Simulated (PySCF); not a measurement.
# GaBr with other numerical set-ups, part 2 of 4

PySCF 2.14.0; each run moves one setting of the base script, with the edits that it forces. Earlier steps stand in the parts before.

### 4 Cartesian functions on

Variant 2 changes Cartesian functions: off → on.

The input, input.py:

```python
from pyscf import gto, scf
from pyscf.geomopt.geometric_solver import optimize

mol = gto.M(
    atom='Ga 0 0 0; Br 0 0 2.32',
    basis='sto-3g',
    charge=0,
    spin=0,
    cart=True,
    verbose=4,
)
mf = scf.RHF(mol)
mf = mf.newton()
mf.kernel()
mol_eq = optimize(mf, maxsteps=30)
print('optimised geometry (angstrom)')
print(mol_eq.tostring('raw'))
print('orbital energies (hartree):', mf.mo_energy[..., max(0, mol.nelec[1]-3):mol.nelec[0]+3].round(4))
```

On the command line:

```bash
python input.py
```

Standard output:

```text
[... 9 set-up lines left out, the same as in an earlier log ...]
[INPUT] Cartesian GTO integrals (6d 10f)
[... 5 set-up lines left out, the same as in an earlier log ...]
number of shells = 16
number of NR pGTOs = 114
number of NR cGTOs = 38
basis = sto-3g
[... 36 set-up lines left out, the same as in an earlier log ...]
  HOMO = -0.621260647665295  LUMO = -0.298357070656749  gap/eV = 8.78665
Initial guess E= -4446.7749452078  |g|= 0.41829
macro= 0  E= -4446.8363148598  delta_E= -0.0613697  |g|= 0.165083  3 KF 12 JK
macro= 1  E= -4446.83700112862  delta_E= -0.000686269  |g|= 0.00550524  3 KF 11 JK
macro= 2  E= -4446.83744802567  delta_E= -0.000446897  |g|= 0.00310512  2 KF 9 JK
macro= 3  E= -4446.83870684275  delta_E= -0.00125882  |g|= 0.0316029  2 KF 7 JK
macro= 4  E= -4446.83979968177  delta_E= -0.00109284  |g|= 0.0355112  2 KF 5 JK
macro= 5  E= -4446.83982545994  delta_E= -2.57782e-05  |g|= 0.000538309  2 KF 9 JK
macro= 6  E= -4446.83982545994  delta_E= -9.09495e-13  |g|= 1.18694e-05  1 KF 2 JK
Canonicalize SCF orbitals
macro X = 7  E=-4446.83982545994  |g|= 1.18694e-05  total 16 KF 63 JK
converged SCF energy = -4446.83982545994
Create scanner for <class 'pyscf.grad.rhf.Gradients'>
Create scanner for <class 'pyscf.soscf.newton_ah.SecondOrderRHF'>
input.py

Current date and time:

#|     Arguments passed to driver run_optimizer():      |#
logIni                    <dir>
maxiter                   30
----------------------------------------------------------
Custom engine selected.
Bonds will be generated from interatomic distances less than 1.20 times sum of covalent radii
6 internal coordinates being used (instead of 6 Cartesians)
Internal coordinate system (atoms numbered from 1):
Distance 1-2
Translation-X 1-2
Translation-Y 1-2
Translation-Z 1-2
Rotation-A 1-2
Rotation-B 1-2
Rotation-C 1-2
> ===== Optimization Info: ====
> Job type: Energy minimization
> Maximum number of optimization cycles: 30
> Initial / maximum trust radius (Angstrom): 0.100 / 0.300
> Convergence Criteria:
> Will converge when all 5 criteria are reached:
>  |Delta-E| < 1.00e-06
>  RMS-Grad  < 3.00e-04
>  Max-Grad  < 4.50e-04
>  RMS-Disp  < 1.20e-03
>  Max-Disp  < 1.80e-03
> === End Optimization Info ===

Geometry optimization cycle 1
Cartesian coordinates (Angstrom)
 Atom        New coordinates             dX        dY        dZ
  Ga   0.000000   0.000000   0.000000    0.000000  0.000000  0.000000
  Br   0.000000   0.000000   2.320000    0.000000  0.000000  0.000000

WARN: Mole.unit (angstrom) is changed to Bohr

New geometry
   1 Ga     0.000000000000   0.000000000000   0.000000000000 AA    0.000000000000   0.000000000000   0.000000000000 Bohr
   2 Br     0.000000000000   0.000000000000   2.320000000000 AA    0.000000000000   0.000000000000   4.384164608991 Bohr

******** <class 'pyscf.scf.hf.SecondOrderRHF_Scanner'> ********
method = SecondOrderRHF_Scanner
initial guess = minao
damping factor = 0
level_shift factor = 0
DIIS = <class 'pyscf.scf.diis.CDIIS'>
diis_start_cycle = 1
diis_space = 8
diis_damp = 0
SCF conv_tol = 1e-09
SCF conv_tol_grad = None
SCF max_cycles = 50
direct_scf = True
direct_scf_tol = 1e-13
******** <class 'pyscf.scf.hf.RHF'> Newton solver flags ********
SCF tol = 1e-09
conv_tol_grad = None
max. SCF cycles = 50
direct_scf = True
direct_scf_tol = 1e-13
max_cycle_inner = 12
max_stepsize = 0.05
ah_start_tol = 1e+09
ah_level_shift = 0
ah_conv_tol = 1e-12
ah_lindep = 1e-14
ah_start_cycle = 1
ah_max_cycle = 40
ah_grad_trust_region = 2.5
kf_interval = 4
kf_trust_region = 5
canonicalization = True
Set conv_tol_grad to 3.16228e-05
  HOMO = -0.24269718809095  LUMO = 0.16878037577357  gap/eV = 11.19687
Initial guess E= -4446.83982546015  |g|= 8.61222e-06
macro= 0  E= -4446.83982546052  delta_E= -3.71983e-10  |g|= 8.61222e-06  1 KF 4 JK
Canonicalize SCF orbitals
macro X = 1  E=-4446.83982546052  |g|= 8.61222e-06  total 2 KF 6 JK
converged SCF energy = -4446.83982546052

******** <class 'pyscf.grad.rhf.Gradients_Scanner'> for <class 'pyscf.scf.hf.SecondOrderRHF_Scanner'> ********
unit = Eh/Bohr
--------------- SecondOrderRHF_Scanner gradients ---------------
         x                y                z
0 Ga    -0.0000000000     0.0000000000    -0.0538647119
1 Br     0.0000000000    -0.0000000000     0.0538647119
----------------------------------------------
cycle 1: E = -4446.83982546  dE = -4446.84  norm(grad) = 0.0761762
Step    0 : Gradient = 5.386e-02/5.386e-02 (rms/max) Energy = -4446.8398254605
Hessian Eigenvalues: 5.00000e-02 5.00000e-02 5.00000e-02 ... 5.00000e-02 5.00000e-02 1.39554e-01

Geometry optimization cycle 2
Cartesian coordinates (Angstrom)
 Atom        New coordinates             dX        dY        dZ
  Ga   0.000000  -0.000000   0.102126    0.000000 -0.000000  0.102126
  Br  -0.000000   0.000000   2.217874   -0.000000  0.000000 -0.102126
New geometry
   1 Ga     0.000000000008  -0.000000000002   0.102125606724 AA    0.000000000015  -0.000000000004   0.192989427013 Bohr
   2 Br    -0.000000000008   0.000000000002   2.217874393275 AA   -0.000000000015   0.000000000004   4.191175181977 Bohr

******** <class 'pyscf.scf.hf.SecondOrderRHF_Scanner'> ********
method = SecondOrderRHF_Scanner
initial guess = minao
damping factor = 0
level_shift factor = 0
DIIS = <class 'pyscf.scf.diis.CDIIS'>
diis_start_cycle = 1
diis_space = 8
diis_damp = 0
SCF conv_tol = 1e-09
SCF conv_tol_grad = None
SCF max_cycles = 50
direct_scf = True
direct_scf_tol = 1e-13
******** <class 'pyscf.scf.hf.RHF'> Newton solver flags ********
SCF tol = 1e-09
conv_tol_grad = None
max. SCF cycles = 50
direct_scf = True
direct_scf_tol = 1e-13
max_cycle_inner = 12
max_stepsize = 0.05
ah_start_tol = 1e+09
ah_level_shift = 0
ah_conv_tol = 1e-12
ah_lindep = 1e-14
ah_start_cycle = 1
ah_max_cycle = 40
ah_grad_trust_region = 2.5
kf_interval = 4
kf_trust_region = 5
canonicalization = True
Set conv_tol_grad to 3.16228e-05
  HOMO = -0.211012276645979  LUMO = 0.201405273004354  gap/eV = 11.22245
Initial guess E= -4446.8522119171  |g|= 0.0435031
macro= 0  E= -4446.85571131287  delta_E= -0.0034994  |g|= 0.0119301  3 KF 10 JK
macro= 1  E= -4446.85575958158  delta_E= -4.82687e-05  |g|= 0.00318742  2 KF 7 JK
macro= 2  E= -4446.85576022534  delta_E= -6.4376e-07  |g|= 0.000201474  2 KF 8 JK
macro= 3  E= -4446.85576022534  delta_E= 1.81899e-12  |g|= 5.20266e-06  1 KF 2 JK
Canonicalize SCF orbitals
macro X = 4  E=-4446.85576022534  |g|= 5.20266e-06  total 9 KF 32 JK
converged SCF energy = -4446.85576022534

******** <class 'pyscf.grad.rhf.Gradients_Scanner'> for <class 'pyscf.scf.hf.SecondOrderRHF_Scanner'> ********
unit = Eh/Bohr
--------------- SecondOrderRHF_Scanner gradients ---------------
         x                y                z
0 Ga     0.0000000000    -0.0000000000    -0.0228173116
1 Br    -0.0000000000     0.0000000000     0.0228173116
----------------------------------------------
cycle 2: E = -4446.85576023  dE = -0.0159348  norm(grad) = 0.0322686
Step    1 : Displace = 1.021e-01/1.021e-01 (rms/max) Trust = 1.000e-01 (=) Grad = 2.282e-02/2.282e-02 (rms/max) E (change) = -4446.8557602253 (-1.593e-02) Quality = 1.533
Hessian Eigenvalues: 5.00000e-02 5.00000e-02 5.00000e-02 ... 5.00000e-02 5.00000e-02 8.04381e-02

Geometry optimization cycle 3
Cartesian coordinates (Angstrom)
 Atom        New coordinates             dX        dY        dZ
  Ga  -0.000000   0.000000   0.177180   -0.000000  0.000000  0.075054
  Br   0.000000  -0.000000   2.142820    0.000000 -0.000000 -0.075054
New geometry
   1 Ga    -0.000000000002   0.000000000001   0.177179613133 AA   -0.000000000003   0.000000000001   0.334820943677 Bohr
   2 Br     0.000000000002  -0.000000000001   2.142820386864 AA    0.000000000003  -0.000000000001   4.049343665307 Bohr

******** <class 'pyscf.scf.hf.SecondOrderRHF_Scanner'> ********
method = SecondOrderRHF_Scanner
initial guess = minao
damping factor = 0
level_shift factor = 0
DIIS = <class 'pyscf.scf.diis.CDIIS'>
diis_start_cycle = 1
diis_space = 8
diis_damp = 0
SCF conv_tol = 1e-09
SCF conv_tol_grad = None
SCF max_cycles = 50
direct_scf = True
direct_scf_tol = 1e-13
******** <class 'pyscf.scf.hf.RHF'> Newton solver flags ********
SCF tol = 1e-09
conv_tol_grad = None
max. SCF cycles = 50
direct_scf = True
direct_scf_tol = 1e-13
max_cycle_inner = 12
max_stepsize = 0.05
ah_start_tol = 1e+09
ah_level_shift = 0
ah_conv_tol = 1e-12
ah_lindep = 1e-14
ah_start_cycle = 1
ah_max_cycle = 40
ah_grad_trust_region = 2.5
kf_interval = 4
kf_trust_region = 5
canonicalization = True
Set conv_tol_grad to 3.16228e-05
  HOMO = -0.207684900231773  LUMO = 0.197909746802964  gap/eV = 11.03679
Initial guess E= -4446.85349158689  |g|= 0.0370216
macro= 0  E= -4446.85459644664  delta_E= -0.00110486  |g|= 0.00476479  3 KF 10 JK
macro= 1  E= -4446.85459683705  delta_E= -3.9041e-07  |g|= 5.0232e-05  2 KF 7 JK
macro= 2  E= -4446.85459683705  delta_E= 0  |g|= 1.03083e-05  1 KF 2 JK
Canonicalize SCF orbitals
macro X = 3  E=-4446.85459683705  |g|= 1.03083e-05  total 7 KF 23 JK
converged SCF energy = -4446.85459683705

******** <class 'pyscf.grad.rhf.Gradients_Scanner'> for <class 'pyscf.scf.hf.SecondOrderRHF_Scanner'> ********
unit = Eh/Bohr
--------------- SecondOrderRHF_Scanner gradients ---------------
         x                y                z
0 Ga    -0.0000000000     0.0000000000     0.0391175891
1 Br     0.0000000000    -0.0000000000    -0.0391175891
----------------------------------------------
cycle 3: E = -4446.85459684  dE = 0.00116339  norm(grad) = 0.0553206
Step    2 : Displace = 7.505e-02/7.505e-02 (rms/max) Trust = 1.414e-01 (+) Grad = 3.912e-02/3.912e-02 (rms/max) E (change) = -4446.8545968370 (+1.163e-03) Quality = -0.359
Hessian Eigenvalues: 5.00000e-02 5.00000e-02 5.00000e-02 ... 5.00000e-02 5.00000e-02 2.18340e-01

Geometry optimization cycle 4
Cartesian coordinates (Angstrom)
 Atom        New coordinates             dX        dY        dZ
  Ga   0.000000  -0.000000   0.139653    0.000000 -0.000000 -0.037527
  Br  -0.000000   0.000000   2.180347   -0.000000  0.000000  0.037527
New geometry
   1 Ga     0.000000000001  -0.000000000000   0.139652609928 AA    0.000000000002  -0.000000000001   0.263905185344 Bohr
   2 Br    -0.000000000001   0.000000000000   2.180347390069 AA   -0.000000000002   0.000000000001   4.120259423641 Bohr

******** <class 'pyscf.scf.hf.SecondOrderRHF_Scanner'> ********
method = SecondOrderRHF_Scanner
initial guess = minao
damping factor = 0
level_shift factor = 0
DIIS = <class 'pyscf.scf.diis.CDIIS'>
diis_start_cycle = 1
diis_space = 8
diis_damp = 0
SCF conv_tol = 1e-09
SCF conv_tol_grad = None
SCF max_cycles = 50
direct_scf = True
direct_scf_tol = 1e-13
******** <class 'pyscf.scf.hf.RHF'> Newton solver flags ********
SCF tol = 1e-09
conv_tol_grad = None
max. SCF cycles = 50
direct_scf = True
direct_scf_tol = 1e-13
max_cycle_inner = 12
max_stepsize = 0.05
ah_start_tol = 1e+09
ah_level_shift = 0
ah_conv_tol = 1e-12
ah_lindep = 1e-14
ah_start_cycle = 1
ah_max_cycle = 40
ah_grad_trust_region = 2.5
kf_interval = 4
kf_trust_region = 5
canonicalization = True
Set conv_tol_grad to 3.16228e-05
  HOMO = -0.218825683480197  LUMO = 0.18575276375192  gap/eV = 11.00914
Initial guess E= -4446.85700364105  |g|= 0.0210256
macro= 0  E= -4446.85734695901  delta_E= -0.000343318  |g|= 7.11245e-05  3 KF 12 JK
macro= 1  E= -4446.85734695901  delta_E= -1.81899e-12  |g|= 1.06549e-05  1 KF 2 JK
Canonicalize SCF orbitals
macro X = 2  E=-4446.85734695901  |g|= 1.06549e-05  total 5 KF 17 JK
converged SCF energy = -4446.85734695901

******** <class 'pyscf.grad.rhf.Gradients_Scanner'> for <class 'pyscf.scf.hf.SecondOrderRHF_Scanner'> ********
unit = Eh/Bohr
--------------- SecondOrderRHF_Scanner gradients ---------------
         x                y                z
0 Ga    -0.0000000000     0.0000000000     0.0020984535
1 Br     0.0000000000    -0.0000000000    -0.0020984535
----------------------------------------------
cycle 4: E = -4446.85734696  dE = -0.00275012  norm(grad) = 0.00296766
Step    3 : Displace = 3.753e-02/3.753e-02 (rms/max) Trust = 3.753e-02 (-) Grad = 2.098e-03/2.098e-03 (rms/max) E (change) = -4446.8573469590 (-2.750e-03) Quality = 0.820
Hessian Eigenvalues: 5.00000e-02 5.00000e-02 5.00000e-02 ... 5.00000e-02 5.00000e-02 2.61008e-01

Geometry optimization cycle 5
Cartesian coordinates (Angstrom)
 Atom        New coordinates             dX        dY        dZ
  Ga   0.000000  -0.000000   0.137525    0.000000 -0.000000 -0.002127
  Br  -0.000000   0.000000   2.182475   -0.000000  0.000000  0.002127
New geometry
   1 Ga     0.000000000002  -0.000000000001   0.137525367654 AA    0.000000000004  -0.000000000001   0.259885280046 Bohr
   2 Br    -0.000000000002   0.000000000001   2.182474632340 AA   -0.000000000004   0.000000000001   4.124279328934 Bohr

******** <class 'pyscf.scf.hf.SecondOrderRHF_Scanner'> ********
method = SecondOrderRHF_Scanner
initial guess = minao
damping factor = 0
level_shift factor = 0
DIIS = <class 'pyscf.scf.diis.CDIIS'>
diis_start_cycle = 1
diis_space = 8
diis_damp = 0
SCF conv_tol = 1e-09
SCF conv_tol_grad = None
SCF max_cycles = 50
direct_scf = True
direct_scf_tol = 1e-13
******** <class 'pyscf.scf.hf.RHF'> Newton solver flags ********
SCF tol = 1e-09
conv_tol_grad = None
max. SCF cycles = 50
direct_scf = True
direct_scf_tol = 1e-13
max_cycle_inner = 12
max_stepsize = 0.05
ah_start_tol = 1e+09
ah_level_shift = 0
ah_conv_tol = 1e-12
ah_lindep = 1e-14
ah_start_cycle = 1
ah_max_cycle = 40
ah_grad_trust_region = 2.5
kf_interval = 4
kf_trust_region = 5
canonicalization = True
Set conv_tol_grad to 3.16228e-05
  HOMO = -0.217974698627274  LUMO = 0.185086096454327  gap/eV = 10.96784
Initial guess E= -4446.85735599106  |g|= 0.00111319
macro= 0  E= -4446.85735703008  delta_E= -1.03902e-06  |g|= 0.000174921  2 KF 8 JK
macro= 1  E= -4446.85735703008  delta_E= -3.63798e-12  |g|= 5.45089e-06  1 KF 2 JK
Canonicalize SCF orbitals
macro X = 2  E=-4446.85735703008  |g|= 5.45089e-06  total 4 KF 13 JK
converged SCF energy = -4446.85735703008

******** <class 'pyscf.grad.rhf.Gradients_Scanner'> for <class 'pyscf.scf.hf.SecondOrderRHF_Scanner'> ********
unit = Eh/Bohr
--------------- SecondOrderRHF_Scanner gradients ---------------
         x                y                z
0 Ga    -0.0000000000     0.0000000000     0.0004093918
1 Br     0.0000000000    -0.0000000000    -0.0004093918
----------------------------------------------
cycle 5: E = -4446.85735703  dE = -1.00711e-05  norm(grad) = 0.000578967
Step    4 : Displace = 2.127e-03/2.127e-03 (rms/max) Trust = 5.307e-02 (+) Grad = 4.094e-04/4.094e-04 (rms/max) E (change) = -4446.8573570301 (-1.007e-05) Quality = 1.194
Hessian Eigenvalues: 5.00000e-02 5.00000e-02 5.00000e-02 ... 5.00000e-02 5.00000e-02 2.10087e-01

Geometry optimization cycle 6
Cartesian coordinates (Angstrom)
 Atom        New coordinates             dX        dY        dZ
  Ga   0.000000  -0.000000   0.137010    0.000000 -0.000000 -0.000516
  Br  -0.000000   0.000000   2.182990   -0.000000  0.000000  0.000516
New geometry
   1 Ga     0.000000000003  -0.000000000001   0.137009770357 AA    0.000000000006  -0.000000000002   0.258910942365 Bohr
   2 Br    -0.000000000003   0.000000000001   2.182990229635 AA   -0.000000000006   0.000000000002   4.125253666612 Bohr

******** <class 'pyscf.scf.hf.SecondOrderRHF_Scanner'> ********
method = SecondOrderRHF_Scanner
initial guess = minao
damping factor = 0
level_shift factor = 0
DIIS = <class 'pyscf.scf.diis.CDIIS'>
diis_start_cycle = 1
diis_space = 8
diis_damp = 0
SCF conv_tol = 1e-09
SCF conv_tol_grad = None
SCF max_cycles = 50
direct_scf = True
direct_scf_tol = 1e-13
******** <class 'pyscf.scf.hf.RHF'> Newton solver flags ********
SCF tol = 1e-09
conv_tol_grad = None
max. SCF cycles = 50
direct_scf = True
direct_scf_tol = 1e-13
max_cycle_inner = 12
max_stepsize = 0.05
ah_start_tol = 1e+09
ah_level_shift = 0
ah_conv_tol = 1e-12
ah_lindep = 1e-14
ah_start_cycle = 1
ah_max_cycle = 40
ah_grad_trust_region = 2.5
kf_interval = 4
kf_trust_region = 5
canonicalization = True
Set conv_tol_grad to 3.16228e-05
  HOMO = -0.217830561573082  LUMO = 0.185120398142586  gap/eV = 10.96485
Initial guess E= -4446.85735737367  |g|= 0.000268316
macro= 0  E= -4446.85735743366  delta_E= -5.99812e-08  |g|= 4.24112e-05  2 KF 7 JK
macro= 1  E= -4446.85735743366  delta_E= -1.81899e-12  |g|= 6.12167e-06  1 KF 2 JK
Canonicalize SCF orbitals
macro X = 2  E=-4446.85735743366  |g|= 6.12167e-06  total 4 KF 12 JK
converged SCF energy = -4446.85735743366

******** <class 'pyscf.grad.rhf.Gradients_Scanner'> for <class 'pyscf.scf.hf.SecondOrderRHF_Scanner'> ********
unit = Eh/Bohr
--------------- SecondOrderRHF_Scanner gradients ---------------
         x                y                z
0 Ga    -0.0000000000     0.0000000000     0.0000051704
1 Br     0.0000000000    -0.0000000000    -0.0000051704
----------------------------------------------
cycle 6: E = -4446.85735743  dE = -4.03573e-07  norm(grad) = 7.31202e-06
Step    5 : Displace = 5.156e-04/5.156e-04 (rms/max) Trust = 7.505e-02 (+) Grad = 5.170e-06/5.170e-06 (rms/max) E (change) = -4446.8573574337 (-4.036e-07) Quality = 1.012
Hessian Eigenvalues: 5.00000e-02 5.00000e-02 5.00000e-02 ... 5.00000e-02 5.00000e-02 2.10087e-01
Converged! =D

    #| If this code has benefited your research, please support us by citing: |#
    #| Wang, L.-P.; Song, C.C. (2016) "Geometry optimization made simple with |#
    #| translation and rotation coordinates", J. Chem, Phys. 144, 214108.     |#
    #|                                     |#
optimised geometry (angstrom)
Ga          0.00000000       -0.00000000        0.13700977
Br         -0.00000000        0.00000000        2.18299023
orbital energies (hartree): [-0.263  -0.263  -0.2427  0.1688  0.1688  0.361 ]
```

Wall time 7 s (1 thread, shared host).

Outcome: at the starting geometry E(SCF) = -4446.839825 Eh (-35.0446 eV from the base), 7 macro-iterations, optimised bond 2.046 Å in 6 steps; the optimisation lowers the energy by 0.477 eV.

Along the way: (the energy doesn't fall at every step)

```
step  energy from step 1 (hartree)
   1                      0.000000
   2                     -0.015935
   3                     -0.014771
   4                     -0.017521
   5                     -0.017532
   6                     -0.017532
```

The bond:

| bond | before (Å) | after (Å) | change (Å) |
| --- | --- | --- | --- |
| Ga1–Br2 | 2.320 | 2.046 | -0.274 |

(Part 2 of 4 ends here.)
